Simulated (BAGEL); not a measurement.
# A workflow on SnCl2F2 (SMILES [F][Sn]([F])([Cl])[Cl])

Aim: a single-point energy (HF/x2c-SVPall), then the energy (NEVPT2(2,2)/x2c-SVPall) of SnCl2F2. 

The results are computed with BAGEL 1.2.2.

1 further run of the same task is left out (set aside as unsound or not needed).

## Step 1: The structure to begin with

SnCl2F2 has 5 atoms, charge 0, and is taken as a singlet. SMILES: `[F][Sn]([F])([Cl])[Cl]`. One bond was lengthened or shortened from a relaxed shape.

Bond lengths: F1–Sn2 1.887 Å, Sn2–F3 1.604 Å, Sn2–Cl4 2.271 Å, Sn2–Cl5 2.271 Å. Angles: F1–Sn2–F3 105.5°, F1–Sn2–Cl4 109.3°, F1–Sn2–Cl5 109.3°, F3–Sn2–Cl4 109.2°, F3–Sn2–Cl5 109.2°, Cl4–Sn2–Cl5 114.0°.

## Step 2: A single-point energy at HF/x2c-SVPall (DKH2, density fitting with AutoAux) (run 1)

calc.json reads:

```json
{ "bagel" : [

{
  "title" : "molecule",
  "basis" : "x2c-svpall.json",
  "df_basis" : "x2c-svpall-autoaux.json",
  "angstrom" : false,
  "dkh" : true,
  "geometry" : [
    { "atom" : "F", "xyz" : [  0.16184559, -0.89774274,  3.38446547 ] },
    { "atom" : "Sn", "xyz" : [  0.47856369, -0.36502895, -0.12645669 ] },
    { "atom" : "F", "xyz" : [  2.85159672, -2.04128216, -0.98851574 ] },
    { "atom" : "Cl", "xyz" : [ -3.05390135, -1.79441779, -2.09857488 ] },
    { "atom" : "Cl", "xyz" : [  1.33158607,  3.77592791, -0.85778070 ] }
  ]
},
{
  "title" : "hf",
  "charge" : 0
},
{
  "title" : "print",
  "file" : "orbitals.molden",
  "orbitals" : true
}

]}
```

The basis set x2c-SVPall is read from a file made from the Basis Set Exchange's data (not shown).

Launch:

```console
$ BAGEL_NUM_THREADS=1 BAGEL calc.json > calc.out
```

The log of the run:

```text
* using 1 threads per process

  ===============================================================
  ===============================================================

  *** Geometry ***

  { "atom" : "F", "xyz" : [      0.161846,     -0.897743,      3.384465 ] },
  { "atom" : "Sn", "xyz" : [      0.478564,     -0.365029,     -0.126457 ] },
  { "atom" : "F", "xyz" : [      2.851597,     -2.041282,     -0.988516 ] },
  { "atom" : "Cl", "xyz" : [     -3.053901,     -1.794418,     -2.098575 ] },
  { "atom" : "Cl", "xyz" : [      1.331586,      3.775928,     -0.857781 ] },

  Number of auxiliary basis functions:      896

  Since a DF basis is specified, we compute 2- and 3-index integrals:
    o Being stored without compression. Storage requirement is 0.072 GB

  Number of basis functions:      100
  Number of electrons      :      102

    * METHOD: MOLECULE                             0.94

  *** RHF ***

  === Nuclear Repulsion ===
   825.0144168266

      * DIIS with orbital gradients will be used.

  === RHF iteration (x2c-svpall.json) ===
      0      -7291.69166006          0.01581709           0.58
      1      -7291.82706292          0.01094951           0.55
      2      -7291.92165423          0.00051653           0.56
      3      -7291.92207746          0.00022744           0.54
      4      -7291.92215439          0.00005903           0.54
      5      -7291.92216066          0.00002169           0.51
      6      -7291.92216142          0.00000692           0.54
      7      -7291.92216154          0.00000139           0.57
      8      -7291.92216155          0.00000055           0.54
      9      -7291.92216155          0.00000024           0.56
     10      -7291.92216155          0.00000008           0.56
     11      -7291.92216155          0.00000004           0.55
     12      -7291.92216155          0.00000001           0.53
     13      -7291.92216155          0.00000000           0.55
    * SCF iteration converged.

    * Permanent dipole moment:
           (   -0.002365,    -0.107527,     0.490593) a.u.

    * METHOD: HF                                   8.61

    * METHOD: PRINT                                0.03

  ===============================================================
```

It took 9.9 s on 1 thread of Arm Neoverse V1, shared host; peak memory 0.3 GiB.

## Step 3: The energy at NEVPT2(2,2)/x2c-SVPall (DKH2, density fitting with AutoAux) (run 2)

input.json reads:

```json
{ "bagel" : [

{
  "title" : "molecule",
  "basis" : "x2c-svpall.json",
  "df_basis" : "x2c-svpall-autoaux.json",
  "dkh" : "true",
  "geometry" : [
    { "atom" : "F", "xyz" : [  0.16184559, -0.89774274,  3.38446547 ] },
    { "atom" : "Sn", "xyz" : [  0.47856369, -0.36502895, -0.12645669 ] },
    { "atom" : "F", "xyz" : [  2.85159672, -2.04128216, -0.98851574 ] },
    { "atom" : "Cl", "xyz" : [ -3.05390135, -1.79441779, -2.09857488 ] },
    { "atom" : "Cl", "xyz" : [  1.33158607,  3.77592791, -0.85778070 ] }
  ]
},
{
  "title" : "hf"
},
{
  "title" : "nevpt2",
  "nstate" : 1,
  "nact" : 2,
  "nclosed" : 50,
  "active" : [40, 53],
  "maxiter" : 200,
  "natocc" : "true",
  "ncore" : 30
},
{
  "title" : "print",
  "file" : "orbitals.molden",
  "orbitals" : "true"
}

]}
```

The basis set x2c-SVPall is read from a file made from the Basis Set Exchange's data (not shown).

Launch:

```console
$ BAGEL_NUM_THREADS=1 BAGEL input.json > input.out
```

The log of the run:

```text
* using 1 threads per process

  ===============================================================
  ===============================================================

  *** Geometry ***

  { "atom" : "F", "xyz" : [      0.161846,     -0.897743,      3.384465 ] },
  { "atom" : "Sn", "xyz" : [      0.478564,     -0.365029,     -0.126457 ] },
  { "atom" : "F", "xyz" : [      2.851597,     -2.041282,     -0.988516 ] },
  { "atom" : "Cl", "xyz" : [     -3.053901,     -1.794418,     -2.098575 ] },
  { "atom" : "Cl", "xyz" : [      1.331586,      3.775928,     -0.857781 ] },

  Number of auxiliary basis functions:      896

  Since a DF basis is specified, we compute 2- and 3-index integrals:
    o Being stored without compression. Storage requirement is 0.072 GB

  Number of basis functions:      100
  Number of electrons      :      102

    * METHOD: MOLECULE                             0.91

  *** RHF ***

  === Nuclear Repulsion ===
   825.0144168266

      * DIIS with orbital gradients will be used.

  === RHF iteration (x2c-svpall.json) ===
      0      -7291.69166006          0.01581709           0.52
      1      -7291.82706292          0.01094951           0.53
      2      -7291.92165423          0.00051653           0.58
      3      -7291.92207746          0.00022744           0.59
      4      -7291.92215439          0.00005903           0.59
      5      -7291.92216066          0.00002169           0.60
      6      -7291.92216142          0.00000692           0.58
      7      -7291.92216154          0.00000139           0.54
      8      -7291.92216155          0.00000055           0.55
      9      -7291.92216155          0.00000024           0.56
     10      -7291.92216155          0.00000008           0.56
     11      -7291.92216155          0.00000004           0.54
     12      -7291.92216155          0.00000001           0.57
     13      -7291.92216155          0.00000000           0.57
    * SCF iteration converged.

    * Permanent dipole moment:
           (   -0.002365,    -0.107527,     0.490593) a.u.

    * METHOD: HF                                   8.81

    * freezing 30 orbitals
  ---------------------------
      CASSCF calculation
  ---------------------------

    ==== Active orbitals : =====
         Orbital 40
         Orbital 53
    ============================

    * nstate   :      1
    * nclosed  :     50
    * nact     :      2
    * nvirt    :     48
  === CASSCF iteration (x2c-svpall.json) ===

    * Using the second-order algorithm

      0  0     -7291.92219315     7.72e-06      0.12

      1  0     -7291.92631621     4.35e-04      2.07

      2  0     -7291.93452614     7.62e-04      2.65

      3  0     -7291.93260867     7.78e-04      2.95

      4  0     -7291.93702131     1.62e-04      3.18

      5  0     -7291.93739542     8.50e-05      2.95

      6  0     -7291.93742109     5.29e-05      2.99

      7  0     -7291.93742278     2.60e-05      3.26

      8  0     -7291.93742299     1.16e-05      3.45

      9  0     -7291.93742302     4.97e-06      3.52

     10  0     -7291.93742303     2.11e-06      3.66

     11  0     -7291.93742303     8.92e-07      3.61

     12  0     -7291.93742303     3.76e-07      3.50

     13  0     -7291.93742303     1.59e-07      3.34

     14  0     -7291.93742303     6.69e-08      3.10

     15  0     -7291.93742303     2.82e-08      3.00

     16  0     -7291.93742303     1.19e-08      2.29

     17  0     -7291.93742303     5.02e-09      2.67

    * Second-order optimization converged. *

     guess   0:   closed 1.                   open ..

  === FCI iteration ===

      0  0     -7291.92198209     1.02e-01      0.00
      1  0     -7291.93738342     3.89e-03      0.00
      2  0 *   -7291.93742303     1.55e-15      0.00

     * ci vector, state   0, <S^2> = 0.0000
       2.     0.9971572496
       .2    -0.0753486540

  === DF-NEVPT2 calculation ===

    * 3-index integral transformation done
    * assembly done

      NEVPT2 correlation energy:   -0.7311293616      0.26

          (+0)     -0.6129036284
          (+0)'    -0.0674621400
          (+1)     -0.0096675203
          (+1)'    -0.0038663290
          (+2)     -0.0004253783
          (-1)     -0.0313314473
          (-1)'    -0.0008735400
          (-2)     -0.0045993785

      NEVPT2 total energy:       -7292.6685523933

    * METHOD: NEVPT2                              54.75

    * METHOD: PRINT                                0.03

  ===============================================================
```

It took 65 s on 1 thread of Arm Neoverse V1, shared host; peak memory 0.34 GiB.

## Step 4: What came out

```
                                   quantity           value
         run 1, HF/x2c-SVPall: total energy  -7291.92216 Eh
        run 1, HF/x2c-SVPall: dipole moment          1.28 D
          run 1, HF/x2c-SVPall: HOMO energy       -13.34 eV
          run 1, HF/x2c-SVPall: LUMO energy         1.37 eV
        run 1, HF/x2c-SVPall: HOMO–LUMO gap        14.71 eV
run 2, NEVPT2(2,2)/x2c-SVPall: total energy  -7292.66855 Eh
```
